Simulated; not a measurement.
**ZrB: the effect of functional**

Crystal: ZrB.

```
Zr B
1.0
     0.00000    2.30940    2.30940
     2.30940    0.00000    2.30940
     2.30940    2.30940    0.00000
Zr B
1 1
Direct
  0.00000 0.00000 0.00000
  0.50000 0.50000 0.50000
```

The cell isn't the ideal one: volume scaled by 0.98.

Alike in all runs:

```yaml
Program: an electronic-structure code
Task: single point
Potentials_or_basis: built-in PAW
k_mesh: 10 × 10 × 10
Occupations: fermi-dirac, width 0.05 eV
Spin: no spin polarisation
```

```csv
functional,cutoff,pressure (GPa)
LDA,420 eV (not typed: the program's choice for these potentials),30.7
PBE,420 eV (not typed: the program's choice for these potentials),40.5
PBEsol,420 eV (not typed: the program's choice for these potentials),34.9
r2SCAN,500 eV (not typed: the program's choice for these potentials),?
```

Problem. What does the run with functional r2SCAN give?

Solution. Pressure 42.5 GPa.

Caveats: the PAW data sets come from PBE, with cores solved anew for the run's functional, which leaves a small shift of forces and pressure (some runs).

Wall-clock times with 2 atoms in the input: LDA single point, 0.65 s; PBEsol single point, 0.72 s; PBE single point, 0.83 s; r2SCAN single point, 1.6 s. They ran on 2 threads of Arm Neoverse V1. This isn't a like-for-like benchmark. The hosts were shared, and the program was a development build.
